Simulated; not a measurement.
# LiBe: from a guess to a relaxed structure, part 2 of 2

The task: take a trial cell of LiBe to zero force and stress.

DFT PBE, scalar-relativistic, plane waves, PAW. The steps go on from the part before.

## (4) Another rough relaxation

The end of the coarse run is made exact in the group found at a tolerance of 0.06 Å and reduced to its primitive cell.

input.yaml reads:

```yaml
crystal:
  lattice:
    - [2.4510365484, 0.0, 0.0]
    - [-1.2255182742, 2.1226599165, 0.0]
    - [0.0, 0.0, 8.6662321655]
  atoms:
    - { symbol: Li, position: [0.3333333333, 0.6666666667, 0.8523111654] }
    - { symbol: Li, position: [0.6666666667, 0.3333333333, 0.1476888346] }
    - { symbol: Be, position: [0.3333333333, 0.6666666667, 0.3979453481] }
    - { symbol: Be, position: [0.6666666667, 0.3333333333, 0.6020546519] }
basis:
  ecutwfc: 420
kpoints:
  mp_grid: { grid: [12, 12, 2] }
hamiltonian:
  xc: pbe
scf:
  occupations: { method: gaussian, width: 0.1 }
  lower_state_search: "off"
output:
  forces: true
  stress: true
  eigenvalues: true
relax:
  adjacent_minimum: "off"
  f_tol: 0.04
  max_steps: 70
  cell: { stress_tol: 0.4 }
```

Started as:

```sh
> dft run input.yaml --threads 1 --pin off --max-ram 2048MiB --backend cpu --events-out ev --progress --plain --runs-dir out
```

The log of the run, cut to the lines that bear on the results:

```text
Warning: RAYON_NUM_THREADS=1 ignored (pool sized by the plan → 1); use --threads N
[...]
Pseudopotentials: kind: paw
Pseudopotential: Li, paw, valence charge 3, recommended cutoff 420 eV (normal), Li.paw
Pseudopotential: Be, paw, valence charge 2, recommended cutoff 420 eV (normal), Be.paw
Functional definition: PBE
[...]
Crystal: 4 atoms, lattice volume = 45.088 Å³
Basis set: ecut = 420 eV, 839 PW (Γ), exchange–correlation on 36×36×120 points (8 copies of the dense FFT grid, shifted against one another)
Bands: 9, of which v1, the nominal top of the filled ones, is band 5 counted from 1 (4 counted from 0)
Symmetry: 12 space group operations
Space group: P-3m1 (ITA 164), of the structure as read, at distance tolerance 3.6e-5 Å
k-points: 38 of 288
[...]
SCF iter   1: F=—  HF=-593.937382 eV  |F-HF|=—  |Δ(HF+E_count)|=         —  Δρ=1.80e-3  dr2=1.04e-2  ethr=1.77e-3  ⟨swp⟩=5.0  Hψ=2346  notcnv=0
[...]
        0.000000       0.000000       0.012816
  P = ⅓ Tr σ = 0.0482 GPa (0.482 kbar)
--- Band table (eV; the first three rows and the last of 38) ---
  k-point 0: bands = ["-41.9425", "-41.9233", "-4.5481", "-1.4816", "0.3147", "1.9965", "6.7405", "12.5867", "12.7498"]
[...]
--- Relaxed structure (3 steps of the walk, 2 accepted, 1 SCFs on fresh bases) ---
  F+E_penalty+E_count = -593.93767361 eV   max|allowed force component| = 7.625e-3 eV/Å   (the final SCF, on the basis selected at the relaxed cell)
  cell:  # Å, volume = 44.9655 Å³
    - [2.451574359870082, -8.841898095459018e-35, -1.1052372619323772e-35]
    - [-1.225787179935041, 2.1231256749140646, 2.4669457230513774e-35]
    - [-3.907833490349971e-35, 7.815666980699942e-35, 8.638906119243039]
  atoms:
    - { symbol: Li, position: [0.3333333333333332, 0.6666666666666664, 0.8544031211619109] }
    - { symbol: Li, position: [0.6666666666666666, 0.3333333333333332, 0.14559687883808886] }
    - { symbol: Be, position: [0.3333333333333332, 0.6666666666666664, 0.3983428976134869] }
    - { symbol: Be, position: [0.6666666666666666, 0.3333333333333332, 0.6016571023865128] }
```

Wall time 8.4 s (1 thread of Arm Neoverse N1, shared host); peak memory 0.3 GiB.

Relaxation path:

| step | energy from step 1 (eV/cell) | largest force component (eV/Å) | pressure (GPa) | volume (Å³) |
| --- | --- | --- | --- | --- |
| 1 | 0.0000 | 0.0684 | -0.06 | 45.09 |
| 2 | 0.0048 | 0.1404 | 0.18 | 44.61 |
| 3 | -0.0018 | 0.0076 | 0.05 | 44.97 |
| 4 | -0.0018 | 0.0076 | 0.05 | 44.97 |

Step 1 is the start. Step 4 repeats the geometry before it on a plane-wave basis chosen anew for that cell, so its energy need not be comparable with the rows above. Step 2 was tried and not accepted.

|  | before | after | change |
| --- | --- | --- | --- |
| a (Å) | 2.451 | 2.452 | 0.0 % |
| b (Å) | 2.451 | 2.452 | 0.0 % |
| c (Å) | 8.666 | 8.639 | -0.3 % |
| volume (Å³/atom) | 11.27 | 11.24 | -0.3 % |
| shortest distance (Å) | 2.265 | 2.256 | -0.4 % |
| space group (0.01 Å) | P-3m1 | P-3m1 | same |

The run keeps the 12 symmetry operations of the start, so it could not have lowered the symmetry.

## (5) Final relaxation

The end of the coarse run is made exact in the group found at a tolerance of 0.06 Å and reduced to its primitive cell.

input.yaml reads:

```yaml
crystal:
  lattice:
    - [2.4515743599, 0.0, 0.0]
    - [-1.2257871799, 2.1231256749, 0.0]
    - [0.0, 0.0, 8.6389061192]
  atoms:
    - { symbol: Li, position: [0.3333333333, 0.6666666667, 0.8544031212] }
    - { symbol: Li, position: [0.6666666667, 0.3333333333, 0.1455968788] }
    - { symbol: Be, position: [0.3333333333, 0.6666666667, 0.3983428976] }
    - { symbol: Be, position: [0.6666666667, 0.3333333333, 0.6016571024] }
basis:
  ecutwfc: 420
kpoints:
  mp_grid: { grid: [24, 24, 6] }
hamiltonian:
  xc: pbe
scf:
  occupations: { method: gaussian, width: 0.1 }
output:
  forces: true
  stress: true
  eigenvalues: true
relax:
  adjacent_minimum: "off"
  f_tol: 0.01
  max_steps: 80
  cell: { stress_tol: 0.05 }
```

Started as:

```sh
> dft run input.yaml --threads 1 --pin off --max-ram 2048MiB --backend cpu --events-out ev --progress --plain --runs-dir out
```

The log of the run:

```text
Warning: RAYON_NUM_THREADS=1 ignored (pool sized by the plan → 1); use --threads N
[... 9 set-up lines as earlier in the session ...]
Crystal: 4 atoms, lattice volume = 44.966 Å³
Basis set: ecut = 420 eV, 839 PW (Γ), exchange–correlation on 36×36×120 points (8 copies of the dense FFT grid, shifted against one another)
Bands: 9, of which v1, the nominal top of the filled ones, is band 5 counted from 1 (4 counted from 0)
[... 2 set-up lines as earlier in the session ...]
k-points: 340 of 3456
[... 8 set-up lines as earlier in the session ...]
SCF iter   1: F=—  HF=-593.950123 eV  |F-HF|=—  |Δ(HF+E_count)|=         —  Δρ=1.49e-3  dr2=1.57e-3  ethr=1.77e-3  ⟨swp⟩=5.0  Hψ=21022  notcnv=0
preconditioner: auto → none  [metal: Δε(μ)=0.011 eV  Ē_g=7.132 eV  σ=0.100 eV  W_gap=0.06  n_scr=4 (ndim 8)  ℏωp=13.6 eV  f_vac=0.000  D(μ)=1.02/eV (n_scr^D=4)  sad-step TF]
SCF iter   2: F=—  HF=-593.950012 eV  |F-HF|=—  |Δ(HF+E_count)|=   1.11e-4  Δρ=9.25e-4  dr2=5.98e-4  ethr=1.57e-5  ⟨swp⟩=1.0  Hψ=5780  notcnv=0
SCF iter   3: F=—  HF=-593.950022 eV  |F-HF|=—  |Δ(HF+E_count)|=   9.81e-6  Δρ=2.88e-4  dr2=5.51e-4  ethr=5.98e-6  ⟨swp⟩=1.9  Hψ=3526  notcnv=0
SCF iter   4: F=—  HF=-593.949945 eV  |F-HF|=—  |Δ(HF+E_count)|=   7.68e-5  Δρ=5.96e-5  dr2=1.36e-6  ethr=5.51e-6  ⟨swp⟩=1.1  Hψ=3066  notcnv=0
SCF iter   5: F=—  HF=-593.949955 eV  |F-HF|=—  |Δ(HF+E_count)|=   9.48e-6  Δρ=2.57e-5  dr2=3.01e-6  ethr=1.36e-8  ⟨swp⟩=2.0  Hψ=4749  notcnv=0
SCF iter   6: F=-593.949954 eV  HF=-593.949954 eV  |F-HF|=1.69e-8  |Δ(HF+E_count)|=   5.35e-7  Δρ=2.57e-6  dr2=1.91e-8  ethr=1.00e-9  ⟨swp⟩=3.1  Hψ=10442  notcnv=0
SCF 1 converged in 6 iterations: F = -593.949954 eV  dr2 = 1.91e-8
relax step   1: F+E_penalty+E_count = -593.94995402 eV  Δ(F+E_penalty+E_count) = +0.000e0 eV  max|allowed force component| = 5.527e-2 eV/Å  Δτ_max = 0.0000 Å  P = -0.010 GPa  Ω = 44.966 Å³  (6 SCF iters, dr2 threshold 1.00e-7 eV, accepted)
Crystal: 4 atoms, lattice volume = 44.696 Å³
Basis set: ecut = 420 eV, 827 PW (Γ), exchange–correlation on 36×36×120 points (8 copies of the dense FFT grid, shifted against one another)
[... 2 set-up lines as earlier in the session ...]
iter 1 solved again at ethr=3.18e-4 eV; its pass at ethr=3.10e-3 eV (dr2=3.18e-2 eV) is discarded
SCF iter   1: F=—  HF=-593.954312 eV  |F-HF|=—  |Δ(HF+E_count)|=         —  Δρ=2.52e-3  dr2=3.35e-2  ethr=3.18e-4  ⟨swp⟩=1.0  Hψ=23783  notcnv=0
preconditioner: auto → none  [metal: Δε(μ)=0.013 eV  Ē_g=7.126 eV  σ=0.100 eV  W_gap=0.07  n_scr=4 (ndim 8)  ℏωp=13.6 eV  f_vac=0.000  D(μ)=1.25/eV (n_scr^D=6)]
SCF iter   2: F=—  HF=-593.974326 eV  |F-HF|=—  |Δ(HF+E_count)|=   2.00e-2  Δρ=4.82e-3  dr2=1.70e-1  ethr=3.18e-4  ⟨swp⟩=2.2  Hψ=4950  notcnv=0  recentre
SCF iter   3: F=—  HF=-593.949648 eV  |F-HF|=—  |Δ(HF+E_count)|=   2.47e-2  Δρ=6.22e-4  dr2=5.45e-4  ethr=3.18e-4  ⟨swp⟩=1.6  Hψ=5720  notcnv=0
SCF iter   4: F=—  HF=-593.949542 eV  |F-HF|=—  |Δ(HF+E_count)|=   1.05e-4  Δρ=2.25e-4  dr2=1.28e-4  ethr=5.45e-6  ⟨swp⟩=1.3  Hψ=3517  notcnv=0
SCF iter   5: F=—  HF=-593.949540 eV  |F-HF|=—  |Δ(HF+E_count)|=   1.89e-6  Δρ=9.53e-5  dr2=5.31e-5  ethr=1.28e-6  ⟨swp⟩=1.3  Hψ=3226  notcnv=0
SCF iter   6: F=—  HF=-593.949534 eV  |F-HF|=—  |Δ(HF+E_count)|=   6.39e-6  Δρ=2.76e-5  dr2=3.81e-6  ethr=5.31e-7  ⟨swp⟩=1.0  Hψ=3053  notcnv=0
SCF iter   7: F=-593.949533 eV  HF=-593.949533 eV  |F-HF|=7.67e-8  |Δ(HF+E_count)|=   4.21e-7  Δρ=4.50e-6  dr2=8.64e-8  ethr=4.00e-9  ⟨swp⟩=2.8  Hψ=9712  notcnv=0
SCF 2 converged in 7 iterations: F = -593.949533 eV  dr2 = 8.64e-8
relax step   2: F+E_penalty+E_count = -593.94953337 eV  Δ(F+E_penalty+E_count) = +4.207e-4 eV  max|allowed force component| = 8.185e-2 eV/Å  Δτ_max = 0.0317 Å  P = +0.034 GPa  Ω = 44.696 Å³  energy of the carried Pulay correction = +2.872e-5 eV  (7 SCF iters, dr2 threshold 4.00e-7 eV, rejected (line search))
Crystal: 4 atoms, lattice volume = 44.880 Å³
iter 1 solved again at ethr=1.11e-4 eV; its pass at ethr=3.10e-3 eV (dr2=1.11e-2 eV) is discarded
SCF iter   1: F=—  HF=-593.953081 eV  |F-HF|=—  |Δ(HF+E_count)|=         —  Δρ=1.50e-3  dr2=1.08e-2  ethr=1.11e-4  ⟨swp⟩=1.0  Hψ=23411  notcnv=0
preconditioner: auto → none  [metal: Δε(μ)=0.007 eV  Ē_g=7.144 eV  σ=0.100 eV  W_gap=0.04  n_scr=4 (ndim 8)  ℏωp=13.6 eV  f_vac=0.000  D(μ)=1.00/eV (n_scr^D=4)]
SCF iter   2: F=—  HF=-593.958365 eV  |F-HF|=—  |Δ(HF+E_count)|=   5.28e-3  Δρ=2.89e-3  dr2=6.11e-2  ethr=1.08e-4  ⟨swp⟩=2.2  Hψ=4699  notcnv=0  recentre
SCF iter   3: F=—  HF=-593.951412 eV  |F-HF|=—  |Δ(HF+E_count)|=   6.95e-3  Δρ=5.57e-4  dr2=1.52e-3  ethr=1.08e-4  ⟨swp⟩=1.4  Hψ=5518  notcnv=0
SCF iter   4: F=—  HF=-593.951161 eV  |F-HF|=—  |Δ(HF+E_count)|=   2.50e-4  Δρ=9.55e-5  dr2=4.16e-6  ethr=1.52e-5  ⟨swp⟩=1.0  Hψ=3101  notcnv=0
SCF iter   5: F=—  HF=-593.951170 eV  |F-HF|=—  |Δ(HF+E_count)|=   8.91e-6  Δρ=2.42e-5  dr2=8.95e-7  ethr=4.16e-8  ⟨swp⟩=2.3  Hψ=3900  notcnv=0
SCF iter   6: F=—  HF=-593.951170 eV  |F-HF|=—  |Δ(HF+E_count)|=   3.07e-7  Δρ=4.84e-6  dr2=4.71e-8  ethr=8.95e-9  ⟨swp⟩=1.0  Hψ=3063  notcnv=0
SCF iter   7: F=—  HF=-593.951170 eV  |F-HF|=—  |Δ(HF+E_count)|=   1.95e-9  Δρ=3.57e-7  dr2=5.58e-11  ethr=4.71e-10  ⟨swp⟩=1.2  Hψ=3186  notcnv=0
SCF iter   8: F=-593.951170 eV  HF=-593.951170 eV  |F-HF|=9.55e-12  |Δ(HF+E_count)|=  5.49e-11  Δρ=4.82e-8  dr2=1.05e-11  ethr=1.00e-12  ⟨swp⟩=3.9  Hψ=8524  notcnv=0
SCF 3 converged in 8 iterations: F = -593.951170 eV  dr2 = 1.05e-11
relax step   3: F+E_penalty+E_count = -593.95116991 eV  Δ(F+E_penalty+E_count) = -1.216e-3 eV  max|allowed force component| = 1.340e-2 eV/Å  Δτ_max = 0.0119 Å  P = -0.074 GPa  Ω = 44.880 Å³  energy of the carried Pulay correction = +9.132e-6 eV  (8 SCF iters, accepted)
Crystal: 4 atoms, lattice volume = 44.777 Å³
iter 1 solved again at ethr=4.16e-7 eV; its pass at ethr=3.10e-3 eV (dr2=4.16e-5 eV) is discarded
SCF iter   1: F=—  HF=-593.951240 eV  |F-HF|=—  |Δ(HF+E_count)|=         —  Δρ=1.70e-4  dr2=4.30e-5  ethr=4.16e-7  ⟨swp⟩=1.2  Hψ=22055  notcnv=0
preconditioner: auto → none  [metal: Δε(μ)=0.015 eV  Ē_g=7.141 eV  σ=0.100 eV  W_gap=0.08  n_scr=4 (ndim 8)  ℏωp=13.6 eV  f_vac=0.000  D(μ)=1.01/eV (n_scr^D=4)]
SCF iter   2: F=—  HF=-593.951243 eV  |F-HF|=—  |Δ(HF+E_count)|=   3.32e-6  Δρ=9.32e-5  dr2=5.27e-5  ethr=4.16e-7  ⟨swp⟩=2.0  Hψ=3746  notcnv=0
SCF iter   3: F=—  HF=-593.951241 eV  |F-HF|=—  |Δ(HF+E_count)|=   2.18e-6  Δρ=7.97e-5  dr2=4.02e-5  ethr=4.16e-7  ⟨swp⟩=1.6  Hψ=3319  notcnv=0
SCF iter   4: F=—  HF=-593.951236 eV  |F-HF|=—  |Δ(HF+E_count)|=   4.71e-6  Δρ=3.51e-5  dr2=6.64e-6  ethr=4.02e-7  ⟨swp⟩=1.0  Hψ=3060  notcnv=0
SCF iter   5: F=—  HF=-593.951234 eV  |F-HF|=—  |Δ(HF+E_count)|=   2.28e-6  Δρ=8.44e-6  dr2=3.36e-7  ethr=6.64e-8  ⟨swp⟩=1.0  Hψ=3060  notcnv=0
SCF iter   6: F=-593.951234 eV  HF=-593.951234 eV  |F-HF|=3.54e-9  |Δ(HF+E_count)|=   4.51e-8  Δρ=1.05e-6  dr2=3.93e-9  ethr=3.38e-10  ⟨swp⟩=2.8  Hψ=9593  notcnv=0
SCF 4 converged in 6 iterations: F = -593.951234 eV  dr2 = 3.93e-9
relax step   4: F+E_penalty+E_count = -593.95123369 eV  Δ(F+E_penalty+E_count) = -6.378e-5 eV  max|allowed force component| = 4.295e-3 eV/Å  Δτ_max = 0.0014 Å  P = +0.026 GPa  Ω = 44.777 Å³  energy of the carried Pulay correction = +2.012e-5 eV  (6 SCF iters, dr2 threshold 3.38e-8 eV, accepted)
[... 1 set-up line as earlier in the session ...]
iter 1 solved again at ethr=1.09e-7 eV; its pass at ethr=3.10e-3 eV (dr2=1.09e-5 eV) is discarded
SCF iter   1: F=—  HF=-593.951208 eV  |F-HF|=—  |Δ(HF+E_count)|=         —  Δρ=2.04e-5  dr2=1.04e-8  ethr=1.09e-7  ⟨swp⟩=2.2  Hψ=28038  notcnv=0
SCF iter   2: F=—  HF=-593.951216 eV  |F-HF|=—  |Δ(HF+E_count)|=   7.51e-6  Δρ=1.05e-5  dr2=3.69e-8  ethr=1.04e-10  ⟨swp⟩=2.0  Hψ=4835  notcnv=0
SCF iter   3: F=—  HF=-593.951216 eV  |F-HF|=—  |Δ(HF+E_count)|=   5.11e-8  Δρ=8.25e-6  dr2=4.37e-9  ethr=1.04e-10  ⟨swp⟩=1.7  Hψ=3405  notcnv=0
SCF iter   4: F=—  HF=-593.951216 eV  |F-HF|=—  |Δ(HF+E_count)|=   9.25e-8  Δρ=2.52e-6  dr2=1.92e-10  ethr=4.37e-11  ⟨swp⟩=1.0  Hψ=3061  notcnv=0
SCF iter   5: F=-593.951216 eV  HF=-593.951216 eV  |F-HF|=3.30e-10  |Δ(HF+E_count)|=   9.18e-9  Δρ=4.75e-7  dr2=9.18e-12  ethr=1.00e-12  ⟨swp⟩=2.6  Hψ=10287  notcnv=0
SCF 5 converged in 5 iterations: F = -593.951216 eV  dr2 = 9.18e-12
relax step   5: F+E_penalty+E_count = -593.95121577 eV  Δ(F+E_penalty+E_count) = +1.793e-5 eV  max|allowed force component| = 4.275e-3 eV/Å  Δτ_max = 0.0000 Å  P = +0.025 GPa  Ω = 44.777 Å³  stress off target by 3.58e-2 GPa  SCF on the basis re-selected at this cell (its energy is not comparable with the rows above)  (5 SCF iters)
basis re-selected at this cell: Δ(F+E_penalty+E_count) = +1.793e-5 eV, ΔP = -0.000 GPa vs the last step (what re-selecting the basis moved, of the pressure what is left beyond the Pulay correction that the steps carried, after the strain that the cell walked since its last selection, with what the two solves' SCF thresholds leave and, on support functions, any second-order correction that the steps lacked; it is no measure of the basis error at this ecutwfc). This SCF's stress stands 3.58e-2 GPa from its target on what of the cell is left free (relax.cell.stress_tol is 5.00e-2 GPa) and its largest allowed force component is 4.27e-3 eV/Å (relax.f_tol is 1.00e-2 eV/Å): within both
SCF converged after 5 iterations
Free energy (F): -593.951216 eV
Harris-Foulkes:  -593.951216 eV  (|F-HF|=3.30e-10)
Internal energy: -593.946150 eV  (E = F + TS)
E sigma→0 (E₀):  -593.948683 eV
Entropy (-TS):   -0.005066 eV (-1.267 meV/atom)
Fermi energy:    4.211757 eV
--- Per-component energies (eV) ---
  E_band       = -160.877013
  E_kinetic    = 82.835301
  E_local      = -236.969006  (includes V_loc(G=0)·N_el)
  E_nonlocal   = -57.546396
  E_hartree    = 72.872827
  E_xc         = -59.263665
  E_vxc        = -67.029094  (∫ρ·V_xc dr)
  E_paw        = -161.033603  (= ΣΔE_a)
  E_vpaw       = -27.913490  (= ΣTr[D̂ρ^β])
  E_aug_tail   = 0.000012  (compensation charges beyond the density's cutoff)
  E_ewald      = -234.841620
  E_smearing   = -0.005066  (= −TS)
  E_closure    = 0.000000  (closes the sum)
  Σ components = -593.951216   (vs F -593.951216, Δ=0.00e0)
--- Forces (eV/Å), atoms counted from 1 ---
  atom   1  Li     0.00000000    -0.00000000    -0.00038744
  atom   2  Li    -0.00000000     0.00000000     0.00038744
  atom   3  Be     0.00000000     0.00000000    -0.00427491
  atom   4  Be     0.00000000    -0.00000000     0.00427491
  max |Σ_I F_I| component: 9.25e-18 eV/Å
--- Stress (GPa, compression-positive) ---
        0.035834      -0.000000      -0.000000
       -0.000000       0.035834      -0.000000
       -0.000000      -0.000000       0.004567
  P = ⅓ Tr σ = 0.0254 GPa (0.254 kbar)
--- Band table (eV; the first three rows and the last of 340) ---
  k-point 0: bands = ["-41.8707", "-41.8503", "-4.5792", "-1.5057", "0.3384", "1.9959", "6.7399", "12.5195", "12.7306"]
  k-point 1: bands = ["-41.8707", "-41.8503", "-4.5789", "-1.5213", "0.4320", "1.8569", "6.9931", "11.1712", "14.1574"]
  k-point 2: bands = ["-41.8707", "-41.8503", "-4.5784", "-1.5507", "0.6831", "1.5233", "7.6759", "9.8385", "15.6834"]
  k-point 339: bands = ["-41.7170", "-41.7170", "3.4881", "4.0416", "4.0416", "6.2207", "6.9391", "6.9391", "9.0484"]
--- Relaxed structure (4 steps of the walk, 3 accepted, 1 SCFs on fresh bases) ---
  F+E_penalty+E_count = -593.95121577 eV   max|allowed force component| = 4.275e-3 eV/Å   (the final SCF, on the basis selected at the relaxed cell)
  cell:  # Å, volume = 44.7766 Å³
    - [2.444245257313735, -2.8781240552570926e-11, -1.9015392133388142e-19]
    - [-1.2221226286319422, 2.1167784859277172, 2.8523088200145276e-19]
    - [-6.700681412989177e-19, 7.737280435296339e-19, 8.654278871490469]
  atoms:
    - { symbol: Li, position: [0.33333333333333326, 0.6666666666666666, 0.855688792480874] }
    - { symbol: Li, position: [0.6666666666666665, 0.33333333333333326, 0.14431120751912593] }
    - { symbol: Be, position: [0.33333333333333326, 0.6666666666666666, 0.39748043172159453] }
    - { symbol: Be, position: [0.6666666666666665, 0.33333333333333326, 0.6025195682784056] }
```

Wall time 74 s (1 thread of Arm Neoverse N1, shared host); peak memory 0.44 GiB.

Relaxation path:

| step | energy from step 1 (eV/cell) | largest force component (eV/Å) | pressure (GPa) | volume (Å³) |
| --- | --- | --- | --- | --- |
| 1 | 0.0000 | 0.0553 | -0.01 | 44.97 |
| 2 | 0.0004 | 0.0819 | 0.03 | 44.70 |
| 3 | -0.0012 | 0.0134 | -0.07 | 44.88 |
| 4 | -0.0013 | 0.0043 | 0.03 | 44.78 |
| 5 | -0.0013 | 0.0043 | 0.03 | 44.78 |

Step 1 is the start. Step 5 repeats the geometry before it on a plane-wave basis chosen anew for that cell, so its energy need not be comparable with the rows above. Step 2 was tried and not accepted.

|  | before | after | change |
| --- | --- | --- | --- |
| a (Å) | 2.452 | 2.444 | -0.3 % |
| b (Å) | 2.452 | 2.444 | -0.3 % |
| c (Å) | 8.639 | 8.654 | +0.2 % |
| volume (Å³/atom) | 11.24 | 11.19 | -0.4 % |
| shortest distance (Å) | 2.256 | 2.267 | +0.5 % |
| space group (0.01 Å) | P-3m1 | P-3m1 | same |

The run keeps the 12 symmetry operations of the start, so it could not have lowered the symmetry.

## (6) Variant: chi_scale 0.1

input.yaml reads:

```yaml
crystal:
  lattice:
    - [2.4442452573, 0.0, 0.0]
    - [-1.2221226286, 2.1167784859, 0.0]
    - [0.0, 0.0, 8.6542788715]
  atoms:
    - { symbol: Li, position: [0.3333333333, 0.6666666667, 0.8556887925] }
    - { symbol: Li, position: [0.6666666667, 0.3333333333, 0.1443112075] }
    - { symbol: Be, position: [0.3333333333, 0.6666666667, 0.3974804317] }
    - { symbol: Be, position: [0.6666666667, 0.3333333333, 0.6025195683] }
basis:
  ecutwfc: 420
kpoints:
  mp_grid: { grid: [24, 24, 6] }
hamiltonian:
  xc: pbe
scf:
  occupations: { method: gaussian, width: 0.1 }
  initial_density: { chi_scale: 0.1 }
output:
  forces: true
  eigenvalues: true
  stress: true
```

Started as:

```sh
> dft run input.yaml --threads 1 --pin off --max-ram 2048MiB --backend cpu --events-out ev --progress --plain --runs-dir out
```

The log of the run, cut to the lines that bear on the results:

```text
Warning: RAYON_NUM_THREADS=1 ignored (pool sized by the plan → 1); use --threads N
[...]
[... 4 set-up lines as earlier in the session ...]
[...]
Crystal: 4 atoms, lattice volume = 44.777 Å³
Basis set: ecut = 420 eV, 827 PW (Γ), exchange–correlation on 36×36×120 points (8 copies of the dense FFT grid, shifted against one another)
Bands: 9, of which v1, the nominal top of the filled ones, is band 5 counted from 1 (4 counted from 0)
[... 2 set-up lines as earlier in the session ...]
k-points: 340 of 3456
[...]
SCF iter   1: F=—  HF=-595.057921 eV  |F-HF|=—  |Δ(HF+E_count)|=         —  Δρ=3.78e-2  dr2=1.03e1  ethr=3.10e-3  ⟨swp⟩=5.2  Hψ=19354  notcnv=0
[...]
SCF iter   8: F=-593.951216 eV  HF=-593.951216 eV  |F-HF|=5.00e-9  |Δ(HF+E_count)|=   8.64e-8  Δρ=1.67e-6  dr2=6.04e-9  ethr=1.00e-9  ⟨swp⟩=4.6  Hψ=9779  notcnv=0
[...]
SCF converged after 8 iterations
Free energy (F): -593.951216 eV
[...]
E sigma→0 (E₀):  -593.948683 eV
Entropy (-TS):   -0.005066 eV (-1.267 meV/atom)
Fermi energy:    4.211748 eV
[...]
--- Forces (eV/Å), atoms counted from 1 ---
  atom   1  Li     0.00000000    -0.00000000    -0.00034882
  atom   2  Li    -0.00000000     0.00000000     0.00034882
  atom   3  Be    -0.00000000     0.00000000    -0.00431193
  atom   4  Be     0.00000000    -0.00000000     0.00431193
[...]
--- Stress (GPa, compression-positive) ---
        0.035865       0.000000       0.000000
        0.000000       0.035865      -0.000000
        0.000000      -0.000000       0.004555
  P = ⅓ Tr σ = 0.0254 GPa (0.254 kbar)
--- Band table (eV; the first three rows and the last of 340) ---
  k-point 0: bands = ["-41.8707", "-41.8503", "-4.5791", "-1.5057", "0.3384", "1.9959", "6.7399", "12.5195", "12.7306"]
[...]
```

It took 13 s on 1 thread of Arm Neoverse N1, shared host; peak memory 0.39 GiB.

| run | ending | energy change | pressure (GPa) | gap (eV) | force (eV/Å) | cycles | time |
| --- | --- | --- | --- | --- | --- | --- | --- |
| step 5 | converged | 0 | 0.0 | 0.00 | 0.00 | - | 74 s |
| variant | converged | 0.0 meV/atom | 0.0 | 0.00 | 0.00 | 8 | 13 s |

With the changed start the energy agrees within 0.5 meV/atom.

## (7) Outcome

What follows sums up all 2 parts. Changes of volume or cell count from the first structure of part 1.

```
                              quantity                                                                       value
symmetry at the end (tolerance 0.05 Å)                                                 space group P-3m1 (No. 164)
                     conventional cell  a = 2.444 Å, b = 2.444 Å, c = 8.654 Å, α = 90.00°, β = 90.00°, γ = 120.00°
                                volume                                                               11.19 Å³/atom
              energy over the elements                                                               +0.24 eV/atom
                       gap on the mesh                                                                none (metal)
```

What this shows: The space group P-3m1 (No. 164) is kept, and the volume per atom grows by 15.7 % from the first guess. The formation energy is positive, so the separate elements lie lower. No finished test with a distortion of lower symmetry is shown, so the end may be a saddle point.
